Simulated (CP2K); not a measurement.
Settings test, CP2K on KAgCl₂

Simulated with CP2K 2026.2. This is a test of settings. The cell was built from a prototype and was relaxed with r2SCAN in plane waves (unnamed code). It may be hypothetical. All runs are without spin polarisation.

Space group R-3m (No. 166), trigonal; conventional cell a = 4.196 Å, c = 20.015 Å, 25.44 Å³ an atom. K has 6 Cl at 3.08 Å; Ag has 6 Cl at 2.82 Å; Cl has 3 Ag at 2.82 Å and 3 K at 3.08 Å.

The base run uses PBE in the SZV-MOLOPT-SR basis.

```
&GLOBAL
 PROJECT run
 RUN_TYPE ENERGY_FORCE
 PRINT_LEVEL LOW
&END GLOBAL
&FORCE_EVAL
 METHOD QS
 STRESS_TENSOR ANALYTICAL
 &DFT
  BASIS_SET_FILE_NAME BASIS_MOLOPT
  POTENTIAL_FILE_NAME GTH_POTENTIALS
  &QS
   EXTRAPOLATION USE_GUESS
  &END QS
  &MGRID
   CUTOFF 500
   REL_CUTOFF 50
  &END MGRID
  &XC
   &XC_FUNCTIONAL PBE
   &END XC_FUNCTIONAL
  &END XC
  &KPOINTS
   SCHEME MONKHORST-PACK 5 5 5
   SYMMETRY F
   FULL_GRID F
  &END KPOINTS
  &SCF
   ADDED_MOS 10
   EPS_SCF 1e-6
   MAX_SCF 80
   &DIAGONALIZATION
   &END DIAGONALIZATION
   &MIXING
    METHOD BROYDEN_MIXING
    ALPHA 0.3
   &END MIXING
   &SMEAR
    METHOD FERMI_DIRAC
    ELECTRONIC_TEMPERATURE [K] 232
   &END SMEAR
   &PRINT
    &ITERATION_INFO
    &END ITERATION_INFO
   &END PRINT
  &END SCF
  &PRINT
   &BAND_STRUCTURE
    FILE_NAME bands.bs
    ADDED_MOS 6
    &KPOINT_SET
     UNITS B_VECTOR
     SPECIAL_POINT 0.00000000 0.00000000 0.00000000
     NPOINTS 0
    &END KPOINT_SET
    &KPOINT_SET
     UNITS B_VECTOR
     SPECIAL_POINT 0.50000000 0.50000000 0.50000000
     NPOINTS 0
    &END KPOINT_SET
    &KPOINT_SET
     UNITS B_VECTOR
     SPECIAL_POINT 0.81135336 0.18864664 0.50000000
     NPOINTS 0
    &END KPOINT_SET
    &KPOINT_SET
     UNITS B_VECTOR
     SPECIAL_POINT 0.50000000 -0.18864664 0.18864664
     NPOINTS 0
    &END KPOINT_SET
    &KPOINT_SET
     UNITS B_VECTOR
     SPECIAL_POINT 0.50000000 0.00000000 0.00000000
     NPOINTS 0
    &END KPOINT_SET
    &KPOINT_SET
     UNITS B_VECTOR
     SPECIAL_POINT 0.34432332 -0.34432332 0.00000000
     NPOINTS 0
    &END KPOINT_SET
    &KPOINT_SET
     UNITS B_VECTOR
     SPECIAL_POINT 0.65567668 0.00000000 0.34432332
     NPOINTS 0
    &END KPOINT_SET
    &KPOINT_SET
     UNITS B_VECTOR
     SPECIAL_POINT 0.50000000 0.00000000 0.50000000
     NPOINTS 0
    &END KPOINT_SET
   &END BAND_STRUCTURE
  &END PRINT
 &END DFT
 &SUBSYS
  &CELL
   A 7.09799727 0.00000000 0.00000000
   B 5.85747332 4.00893645 0.00000000
   C 5.85747332 1.81253457 3.57579221
  &END CELL
  &COORD
   SCALED
   K 1.00000000 0.00000000 0.00000000
   Ag 0.50000000 0.50000000 0.50000000
   Cl 0.23834505 0.23834505 0.23834505
   Cl 0.76165495 0.76165495 0.76165495
  &END COORD
  &KIND K
   BASIS_SET SZV-MOLOPT-SR-GTH
   POTENTIAL GTH-PBE
  &END KIND
  &KIND Ag
   BASIS_SET SZV-MOLOPT-SR-GTH
   POTENTIAL GTH-PBE
  &END KIND
  &KIND Cl
   BASIS_SET SZV-MOLOPT-SR-GTH
   POTENTIAL GTH-PBE
  &END KIND
 &END SUBSYS
 &PRINT
  &STRESS_TENSOR
  &END STRESS_TENSOR
  &FORCES
  &END FORCES
 &END PRINT
&END FORCE_EVAL
```

Command: `cp2k.psmp -i run.inp`. It took 15 s on 2 threads of Arm Neoverse V2, on a shared host, peak memory 0.63 GiB.

It converged with a gap of 1.97 eV and a pressure of 4.49 GPa (positive in compression). Pressures on CP2K's grid carry noise of some tenths of a GPa.

Each further run moved one setting: KPOINTS (Monkhorst-Pack mesh); ALPHA (mixing weight); ELECTRONIC_TEMPERATURE (smearing temperature in K). Changes are from the base run, which isn't itself converged in every setting; energies of another Hamiltonian, functional, basis or charge aren't compared, and those at a high electronic temperature are mostly its entropy term. CP2K's gap is over the listed points.

| setting | how it ended | gap change (eV) | energy change (meV/atom) | pressure change (GPa) | time (s) |
| --- | --- | --- | --- | --- | --- |
| KPOINTS = 3x3x3 | converged | 0.00 | 2.2 | 0.04 | 14 |
| ALPHA = 0.6 | converged | 0.00 | 0.0 | 0.00 | 12 |
| ELECTRONIC_TEMPERATURE = 1000 | converged | 0.00 | 0.0 | 0.00 | 15 |
| KPOINTS = 2x2x2 | converged | -0.05 | 73.8 | 0.55 | 11 |
| ALPHA = 0.05 | converged | 0.00 | 0.0 | 0.00 | 18 |
| KPOINTS = 1x1x1 (poor on purpose) | converged | -0.05 | 1048.9 | 7.99 | 14 |

ALPHA = 0.6 changes nothing that matters here. ELECTRONIC_TEMPERATURE = 1000 changes nothing that matters here. ALPHA = 0.05 changes nothing that matters here.

Spin-orbit coupling is left out.
